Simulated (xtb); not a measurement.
# CH8BNO (SMILES CO[BH2-][NH3+]) at 3 levels

Wanted: a comparison of 3 runs (GFN-FF, GFN2-xTB, GFN1-xTB) of CH8BNO. 

The calculation is run with xtb 6.7.1.

5 further runs of the same task are left out: 5 set aside as unsound or not needed.

## Step 1: Starting point

CH8BNO has 12 atoms, charge 0, and is taken as a singlet. As SMILES, `CO[BH2-][NH3+]`. Geometry: relaxed at GFN2-xTB. This is one conformer, not always the lowest.

Bond lengths: C1–O2 1.389 Å, O2–B3 1.469 Å, B3–N4 1.645 Å, C1–H5 1.093 Å, C1–H6 1.100 Å, C1–H7 1.100 Å, B3–H8 1.200 Å, B3–H9 1.200 Å, N4–H10 1.014 Å, N4–H11 1.013 Å, N4–H12 1.014 Å. Some angles: C1–O2–B3 116.1°, O2–B3–N4 99.0°, O2–C1–H5 108.1°, O2–C1–H6 111.6°, O2–C1–H7 111.6°, O2–B3–H8 114.2°, O2–B3–H9 114.2°, N4–B3–H8 106.9°, N4–B3–H9 107.0°, B3–N4–H10 106.0°.

## Step 2: Energy and forces at GFN-FF (run 1)

xtb.inp reads:

```
$chrg 0
$spin 0
$end
```

start.xyz reads:

```xyz
12
CH8BNO
C     -1.615590     0.955900     0.300890
O     -0.332610     0.690140    -0.159620
B      0.214490    -0.630840     0.179490
N      1.688930    -0.490010    -0.536840
H     -1.889580     1.964610    -0.019750
H     -1.671030     0.902890     1.397980
H     -2.347140     0.241820    -0.103950
H     -0.346980    -1.547240    -0.355160
H      0.409030    -0.795940     1.352540
H      2.135600     0.309710    -0.102190
H      2.253650    -1.325480    -0.443460
H      1.501240    -0.275570    -1.509930
```

Started as:

```sh
xtb start.xyz --input xtb.inp --grad --gff | tee xtb.out
```

The log of the run:

```text
* xtb version 6.7.1
[...]
         ::                     SUMMARY                     ::
         :::::::::::::::::::::::::::::::::::::::::::::::::::::
         :: total energy              -1.495114055547 Eh    ::
         :: gradient norm              0.063256088046 Eh/a0 ::
         ::.................................................::
         :: bond energy               -1.505525090647 Eh    ::
         :: angle energy               0.008421372327 Eh    ::
         :: torsion energy             0.000017593949 Eh    ::
         :: repulsion energy           0.067141006581 Eh    ::
         :: electrostat energy        -0.061984274062 Eh    ::
         :: dispersion energy         -0.003858362465 Eh    ::
         :: HB energy                  0.000000000000 Eh    ::
         :: XB energy                  0.000000000000 Eh    ::
         :: bonded atm energy          0.000673698769 Eh    ::
         :: external energy            0.000000000000 Eh    ::
         :: add. restraining           0.000000000000 Eh    ::
         :: total charge               0.000000000000 e     ::
[...]
molecular dipole:
                 x           y           z       tot (Debye)
 q only:        0.063      -0.366       0.135       1.005
           -------------------------------------------------
          | TOTAL ENERGY               -1.495114055547 Eh   |
          | GRADIENT NORM               0.063256088046 Eh/α |
           -------------------------------------------------
########################################################################
[WARNING] Runtime exception occurred
-1- gfnff_setup: Could not read topology file.
########################################################################
[...]
```

Standard error:

```text
normal termination of xtb
```

Wall time 0.027 s (1 thread of Arm Neoverse V1, shared host).

## Step 3: Energy and forces at GFN2-xTB (run 2)

mol.xyz reads:

```xyz
12
CH8BNO
C     -1.61559     0.95590     0.30089
O     -0.33261     0.69014    -0.15962
B      0.21449    -0.63084     0.17949
N      1.68893    -0.49001    -0.53684
H     -1.88958     1.96461    -0.01975
H     -1.67103     0.90289     1.39798
H     -2.34714     0.24182    -0.10395
H     -0.34698    -1.54724    -0.35516
H      0.40903    -0.79594     1.35254
H      2.13560     0.30971    -0.10219
H      2.25365    -1.32548    -0.44346
H      1.50124    -0.27557    -1.50993
```

Started as:

```sh
xtb mol.xyz --json --gfn 2 --grad -P 1 > out.txt
```

The log of the run:

```text
* xtb version 6.7.1
[...]
          :  # basis functions                  24          :
[...]
          :  # electrons                        26          :
[...]
          :  Hamiltonian                  GFN2-xTB          :
[...]
          :  net charge                          0          :
          :  unpaired electrons                  0          :
[...]
   *** convergence criteria satisfied after 12 iterations ***
[...]
         ::                     SUMMARY                     ::
         :::::::::::::::::::::::::::::::::::::::::::::::::::::
         :: total energy             -14.451445429706 Eh    ::
         :: gradient norm              0.000528702575 Eh/a0 ::
         :: HOMO-LUMO gap              8.349370115039 eV    ::
         ::.................................................::
         :: SCC energy               -14.589761067987 Eh    ::
         :: -> isotropic ES            0.077037465723 Eh    ::
         :: -> anisotropic ES          0.006743765883 Eh    ::
         :: -> anisotropic XC          0.002091236703 Eh    ::
         :: -> dispersion             -0.005299476104 Eh    ::
         :: repulsion energy           0.138315638281 Eh    ::
         :: add. restraining           0.000000000000 Eh    ::
         :: total charge              -0.000000000000 e     ::
         :::::::::::::::::::::::::::::::::::::::::::::::::::::
[...]
        13        2.0000           -0.3373163              -9.1788 (HOMO)
        14                         -0.0304826              -0.8295 (LUMO)
[...]
     #   Z          covCN         q      C6AA      α(0)
     1   6          3.639     0.066    19.830     6.405
     2   8          1.631    -0.456    21.978     6.328
     3   5          3.457     0.292    17.004     6.864
     4   7          3.388    -0.247    26.418     7.634
     5   1          0.924     0.021     2.726     2.582
     6   1          0.923     0.004     2.983     2.701
     7   1          0.923     0.004     2.983     2.701
     8   1          0.926    -0.169     8.747     4.625
     9   1          0.926    -0.169     8.747     4.625
    10   1          0.860     0.223     0.997     1.564
    11   1          0.860     0.208     1.066     1.617
    12   1          0.860     0.224     0.993     1.561
[...]
          | TOTAL ENERGY              -14.451445429706 Eh   |
          | GRADIENT NORM               0.000528702575 Eh/α |
          | HOMO-LUMO GAP               8.349370115039 eV   |
           -------------------------------------------------
[...]
```

Standard error:

```text
normal termination of xtb
```

It took 0.038 s on 1 thread of Arm Neoverse V1, shared host.

## Step 4: Energy and forces at GFN1-xTB (run 3)

struc.xyz reads:

```xyz
12

C     -1.61559     0.95590     0.30089
O     -0.33261     0.69014    -0.15962
B      0.21449    -0.63084     0.17949
N      1.68893    -0.49001    -0.53684
H     -1.88958     1.96461    -0.01975
H     -1.67103     0.90289     1.39798
H     -2.34714     0.24182    -0.10395
H     -0.34698    -1.54724    -0.35516
H      0.40903    -0.79594     1.35254
H      2.13560     0.30971    -0.10219
H      2.25365    -1.32548    -0.44346
H      1.50124    -0.27557    -1.50993
```

Started as:

```sh
xtb struc.xyz --grad --gfn 1 --json > xtb.out 2> xtb.err
```

The log of the run:

```text
* xtb version 6.7.1
[...]
          :  # basis functions                  32          :
[...]
          :  # electrons                        26          :
[...]
          :  Hamiltonian                  GFN1-xTB          :
[...]
          :  net charge                          0          :
          :  unpaired electrons                  0          :
[...]
   *** convergence criteria satisfied after 9 iterations ***
[...]
         ::                     SUMMARY                     ::
         :::::::::::::::::::::::::::::::::::::::::::::::::::::
         :: total energy             -15.763431001588 Eh    ::
         :: gradient norm              0.017268812199 Eh/a0 ::
         :: HOMO-LUMO gap              5.525865140920 eV    ::
         ::.................................................::
         :: SCC energy               -15.905838131669 Eh    ::
         :: -> electrostatic           0.070834878209 Eh    ::
         :: repulsion energy           0.145337028129 Eh    ::
         :: dispersion energy         -0.002929898047 Eh    ::
         :: halogen bond corr.         0.000000000000 Eh    ::
         :: add. restraining           0.000000000000 Eh    ::
         :: total charge              -0.000000000000 e     ::
         :::::::::::::::::::::::::::::::::::::::::::::::::::::
[...]
        13        2.0000           -0.3760734             -10.2335 (HOMO)
        14                         -0.1730016              -4.7076 (LUMO)
[...]
     #   Z sym  total        # sym  WBO       # sym  WBO       # sym  WBO
 ---------------------------------------------------------------------------
     1   6      3.938 --     5      0.985     7      0.979     6      0.979
                             2      0.976
     2   8      1.978 --     1      0.976     3      0.863
     3   5      3.401 --     9      0.937     8      0.937     2      0.863
                             4      0.623
     4   7      3.435 --    11      0.939    10      0.930    12      0.930
                             3      0.623
     5   1      1.024 --     1      0.985
     6   1      1.014 --     1      0.979
     7   1      1.014 --     1      0.979
     8   1      0.984 --     3      0.937
     9   1      0.984 --     3      0.937
    10   1      0.968 --     4      0.930
[...]
          | TOTAL ENERGY              -15.763431001588 Eh   |
          | GRADIENT NORM               0.017268812199 Eh/α |
          | HOMO-LUMO GAP               5.525865140920 eV   |
           -------------------------------------------------
[...]
```

Standard error:

```text
normal termination of xtb
```

It took 0.029 s on 1 thread of Arm Neoverse V1, shared host.

## Step 5: All runs side by side

```csv
run,level,energy (Eh),dipole moment (D),dispersion energy (kJ/mol),largest force (eV/Å),wall time
1,GFN-FF,-1.495114,1.00,-10.13,2.045,0.027 s
2,GFN2-xTB,-14.451445,5.24,-13.91,0.018,0.038 s
3,GFN1-xTB,-15.763431,4.67,-7.69,0.470,0.029 s
```

## Step 6: Summary of results

| quantity | value |
| --- | --- |
| run 3: total energy | -15.76343 Eh |
| run 3: dipole moment | 4.67 D |
| run 3: HOMO energy | -10.23 eV |
| run 3: LUMO energy | -4.71 eV |
| run 3: HOMO–LUMO gap | 5.53 eV |
| run 3: dispersion energy | -7.69 kJ/mol |
| run 3: largest force on an atom | 0.470 eV/Å |

The dipole moment (its size) runs from 1.00 D (GFN-FF) to 5.24 D (GFN2-xTB). Force-field and semi-empirical energies have zeros of their own, so their totals don't compare. All runs together took 0.094 s, the longest 0.038 s.
